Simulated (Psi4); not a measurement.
**ZrO2 (SMILES [O]=[Zr]=[O]) at wB97X/def2-TZVP (core potential)**

Aim: the energy change on altering one bond length of ZrO2 at wB97X/def2-TZVP (core potential), from 2 runs. 

The results are computed with Psi4 1.11.

## (1) The molecule

The species is ZrO2 (3 atoms), meant as a singlet with charge 0. SMILES: `[O]=[Zr]=[O]`. The coordinates come from a PBE0-D4/def2-TZVP relaxation.

Bond lengths: O1–Zr2 1.761 Å, Zr2–O3 1.761 Å. Angles: O1–Zr2–O3 107.9°.

## (2) A single-point energy at wB97X/def2-TZVP (core potential)

The input, o2zr.xyz:

```xyz
3
O2Zr
O      0.654500     1.252500     0.388400
Zr     0.348500    -0.481700     0.351800
O     -1.003000    -0.770800    -0.740100
```

The input, o2zr.py:

```python
import psi4

psi4.set_memory(1600000000)
psi4.set_num_threads(1)
psi4.set_output_file('output.dat', False)

with open('o2zr.xyz') as f:
    atoms = ''.join(f.readlines()[2:])
mol = psi4.geometry('0 1\n' + atoms + 'symmetry c1')

options = {'basis': 'def2-TZVP', 'puream': True, 'e_convergence': 1e-09, 'd_convergence': 1e-08, 'scf_type': 'pk', 'dft_radial_points': 99, 'dft_spherical_points': 590}
psi4.set_options(options)

e_tot, wfn = psi4.energy('wb97x', molecule=mol, return_wfn=True)
psi4.oeprop(wfn, 'LOWDIN_CHARGES', 'MAYER_INDICES', 'MULLIKEN_CHARGES', title='WB97X')
print('E =', round(e_tot, 9))
```

Started as:

```
$ python o2zr.py
```

output.dat:

```text
[...]
    !!!  WARNING: ECP capability is in beta. Please check occupations closely.  !!!
[...]
  Running in c1 symmetry.
[...]
  Nuclear repulsion =   69.572827701783453
[...]
  Multiplicity = 1
[...]
  Nalpha       = 14
  Nbeta        = 14
[...]
    Number of basis functions: 102
[...]
   @RKS iter   1:  -196.72328884266921   -2.14134e-01   1.38840e-02 ADIIS/DIIS
[...]
   @RKS iter  15:  -197.55718061658848   -6.53699e-12   6.85749e-09 DIIS
[...]
    Orbital Energies [Eh]
    ---------------------
    Doubly Occupied:
       1A    -19.122883     2A    -19.122879     3A     -2.233878
       4A     -1.396747     5A     -1.386749     6A     -1.368794
       7A     -0.936406     8A     -0.920246     9A     -0.424526
      10A     -0.406087    11A     -0.399507    12A     -0.382279
      13A     -0.362995    14A     -0.334690
[...]
  @RKS Final Energy:  -197.55718061658848
   => Energetics <=
    Nuclear Repulsion Energy =             69.5728277017834529
    One-Electron Energy =                -426.1889276276851888
    Two-Electron Energy =                 175.0540771673103677
    DFT Exchange-Correlation Energy =     -15.9951578579971248
    Empirical Dispersion Energy =           0.0000000000000000
    VV10 Nonlocal Energy =                  0.0000000000000000
    Total Energy =                       -197.5571806165884823
[...]
 Multipole Moments:
 ------------------------------------------------------------------------------------
     Multipole            Electronic (a.u.)      Nuclear  (a.u.)        Total (a.u.)
 ------------------------------------------------------------------------------------
 L = 1.  Multiply by 2.5417464519 to convert [e a0] to [Debye]
 Dipole X            :         14.4375189          -12.0894938            2.3480251
 Dipole Y            :        -14.1737125           11.8685603           -2.3051521
 Dipole Z            :         -0.0000002            0.0000000           -0.0000002
 Magnitude           :                                                    3.2904328
[...]
  Mulliken Charges: (a.u.)
   Center  Symbol    Alpha    Beta     Spin     Total
       1     O     4.32372  4.32372  0.00000 -0.64743
       2    ZR     5.35257  5.35257  0.00000  1.29486
       3     O     4.32371  4.32371  0.00000 -0.64743
   Total alpha = 14.00000, Total beta = 14.00000, Total charge = -0.00000
  Lowdin Charges: (a.u.)
   Center  Symbol    Alpha    Beta     Spin     Total
       1     O     4.19525  4.19525  0.00000 -0.39050
       2    ZR     5.60951  5.60951  0.00000  0.78098
       3     O     4.19524  4.19524  0.00000 -0.39049
[...]
```

The script printed:

```text
E = -197.557180617
```

Run time: 15 s. Hardware: 1 thread of Intel Xeon Platinum 8375C at 2.90GHz (Ice Lake), shared host; peak memory 0.72 GiB.

## (3) The distorted shape at the same level

The input, input.dat:

```
memory 1600 MB

molecule {
  0 1
  O      0.700404     1.512654     0.393891
  Zr     0.348500    -0.481700     0.351800
  O     -1.003000    -0.770800    -0.740100
  symmetry c1
  no_reorient
  no_com
}

set basis def2-TZVP
set reference rks
set puream true
set e_convergence 1e-09
set d_convergence 1e-08
set scf_type pk
set dft_radial_points 99
set dft_spherical_points 590

result, w = energy('wb97x', return_wfn=True)
oeprop(w, 'MAYER_INDICES', 'QUADRUPOLE', 'WIBERG_LOWDIN_INDICES', title='WB97X')
```

Started as:

```
$ psi4 -n 1 input.dat output.dat
```

output.dat:

```text
[...]
    !!!  WARNING: ECP capability is in beta. Please check occupations closely.  !!!
[...]
  Running in c1 symmetry.
[...]
  Nuclear repulsion =   64.966789023302027
[...]
  Multiplicity = 1
[...]
  Nalpha       = 14
  Nbeta        = 14
[...]
    Number of basis functions: 102
[...]
   @RKS iter   1:  -196.56021466054600   -2.69104e-01   1.43473e-02 ADIIS/DIIS
[...]
   @RKS iter  18:  -197.51886802124167   -1.96110e-12   5.97568e-09 DIIS
[...]
    Orbital Energies [Eh]
    ---------------------
    Doubly Occupied:
       1A    -19.156646     2A    -19.112512     3A     -2.271760
       4A     -1.427433     5A     -1.406941     6A     -1.398246
       7A     -0.958739     8A     -0.911548     9A     -0.423940
      10A     -0.419913    11A     -0.418097    12A     -0.349241
      13A     -0.337337    14A     -0.319366
[...]
  @RKS Final Energy:  -197.51886802124167
   => Energetics <=
    Nuclear Repulsion Energy =             64.9667890233020273
    One-Electron Energy =                -416.7405322724767984
    Two-Electron Energy =                 170.1411938791610794
    DFT Exchange-Correlation Energy =     -15.8863186512279597
    Empirical Dispersion Energy =           0.0000000000000000
    VV10 Nonlocal Energy =                  0.0000000000000000
    Total Energy =                       -197.5188680212416727
[...]
 Multipole Moments:
 ------------------------------------------------------------------------------------
     Multipole            Electronic (a.u.)      Nuclear  (a.u.)        Total (a.u.)
 ------------------------------------------------------------------------------------
 L = 1.  Multiply by 2.5417464519 to convert [e a0] to [Debye]
 Dipole X            :         -1.9589829            3.3282461            1.3692632
 Dipole Y            :         -3.2953037            0.2918342           -3.0034695
 Dipole Z            :         -1.2214407            2.7437463            1.5223056
 Magnitude           :                                                    3.6349863
 L = 2.  Multiply by 1.3450342976 to convert [e a0^2] to [Debye ang]
 Quadrupole XX       :        -71.8159905           47.9594903          -23.8565002
 Quadrupole XY       :        -52.1115880           45.1603325           -6.9512555
[...]
```

Wall time 17 s (1 thread of Intel Xeon Platinum 8375C at 2.90GHz (Ice Lake), shared host); peak memory 0.72 GiB.

## (4) Results

Level: wB97X/def2-TZVP (core potential).

| quantity | value |
| --- | --- |
| first shape: total energy | -197.55718 Eh |
| first shape: dipole moment | 8.36 D |
| first shape: HOMO energy | -9.11 eV |
| first shape: LUMO energy | -1.03 eV |
| first shape: HOMO–LUMO gap | 8.08 eV |
| distorted shape: total energy | -197.51887 Eh |
| distorted shape: dipole moment | 9.24 D |
| distorted shape: HOMO energy | -8.69 eV |
| distorted shape: LUMO energy | -1.44 eV |
| distorted shape: HOMO–LUMO gap | 7.25 eV |
| energy change with the O1–Zr2 bond stretched from 1.761 to 2.026 Å | 1.043 eV |

**Reading.** With the O1–Zr2 bond stretched from 1.761 to 2.026 Å the energy rises by 1.04 eV (101 kJ/mol). The first shape isn't relaxed at this level, so the change isn't measured from a minimum. Mulliken charges (first shape) run from -0.65 on O1 to +1.29 on Zr2.
